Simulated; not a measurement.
# NaWN2: a trial structure relaxed, part 4 of 4

Aim: relax a trial structure of NaWN2 and see where it ends.

DFT PBE, scalar-relativistic, plane waves, PAW. The steps go on from the part before.

### 5 Changing settings: dispersion d3bj, pseudopotentials.kind nc, ecutwfc left out

input.yaml reads:

```yaml
crystal:
  lattice:
    - [3.9515765757, 0.0, 0.0]
    - [0.0, 3.9515765757, 0.0]
    - [0.0, 0.0, 3.2508078179]
  atoms:
    - { symbol: Na, position: [0.5, 0.5, 0.5] }
    - { symbol: W, position: [0.0, 0.0, 0.0] }
    - { symbol: "N", position: [0.5, 0.0, 0.0] }
    - { symbol: "N", position: [0.0, 0.5, 0.0] }
kpoints:
  mp_grid: { grid: [12, 12, 14] }
hamiltonian:
  xc: pbe
  dispersion: d3bj
  pseudopotentials: { kind: nc }
scf:
  occupations: { method: gaussian, width: 0.1 }
output:
  forces: true
  eigenvalues: true
  stress: true
```

On the command line:

```bash
$ dft run input.yaml --threads 1 --pin off --max-ram 2048MiB --backend cpu --events-out ev --progress --plain --runs-dir out
```

Standard output (excerpt; [...] marks lines left out):

```text
Warning: RAYON_NUM_THREADS=1 ignored (pool sized by the plan → 1); use --threads N
[...]
Pseudopotentials: kind: nc
Pseudopotential: Na, nc, valence charge 9, recommended cutoff 1197.300995 eV (normal), Na.nc.paw
Pseudopotential: W, nc, valence charge 14, recommended cutoff 1006.821291 eV (normal), W.nc.paw (PseudoDojo's, or run here from an input of PseudoDojo's: the run reads no file of this project's for it)
[...]
  atom   1  Na     0.00000000     0.00000000     0.00000000
  atom   2  W     -0.00000000     0.00000000     0.00000000
  atom   3  N     -0.00000000     0.00000000     0.00000000
  atom   4  N      0.00000000     0.00000000     0.00000000
[...]
--- Stress (GPa, compression-positive) ---
       -3.449353       0.000000       0.000000
        0.000000      -3.449353       0.000000
        0.000000       0.000000      -3.764339
  P = ⅓ Tr σ = -3.5543 GPa (-35.543 kbar)
--- Band table (eV; the first three rows and the last of 224) ---
[... band rows left out ...]
[...]
```

Run time: 26 s. Hardware: 1 thread of Intel Xeon 6975P-C (Granite Rapids), shared host; peak memory 0.95 GiB.

```csv
run,ending,energy change,pressure (GPa),gap (eV),force (eV/Å),cycles,time
step 4,converged,-,0.0,0.00,0.00,-,45 s
variant,converged,not comparable,-3.6,0.00,0.00,10,26 s
```

After a change of potentials the difference of the totals has no physical meaning; the pressure goes from 0.0 to -3.6 GPa. The dispersion term and cutoff changed too.

### 6 What came out

What follows sums up all 4 parts. Changes of volume or cell count from the first structure of part 1.

| quantity | value |
| --- | --- |
| symmetry at the end (tolerance 0.05 Å) | space group P4/mmm (No. 123) |
| conventional cell | a = 3.952 Å, b = 3.952 Å, c = 3.251 Å, α = 90.00°, β = 90.00°, γ = 90.00° |
| volume | 12.69 Å³/atom |
| energy over the elements (uncorrected; H, N, O, F and Cl as molecules) | -0.02 eV/atom |
| gap on the mesh | none (metal) |

In words: The space group P4/mmm (No. 123) is kept, and the volume per atom shrinks by 1.5 % from the first guess. The formation energy of this structure is too near zero to say whether it is bound against the elements. No finished test with a distortion of lower symmetry is shown, so the end may be a saddle point. The runs treat W without spin-orbit coupling. Some metallic runs here have no spin polarisation while others do, so their energies compare only roughly. Other magnetic orders were not searched.
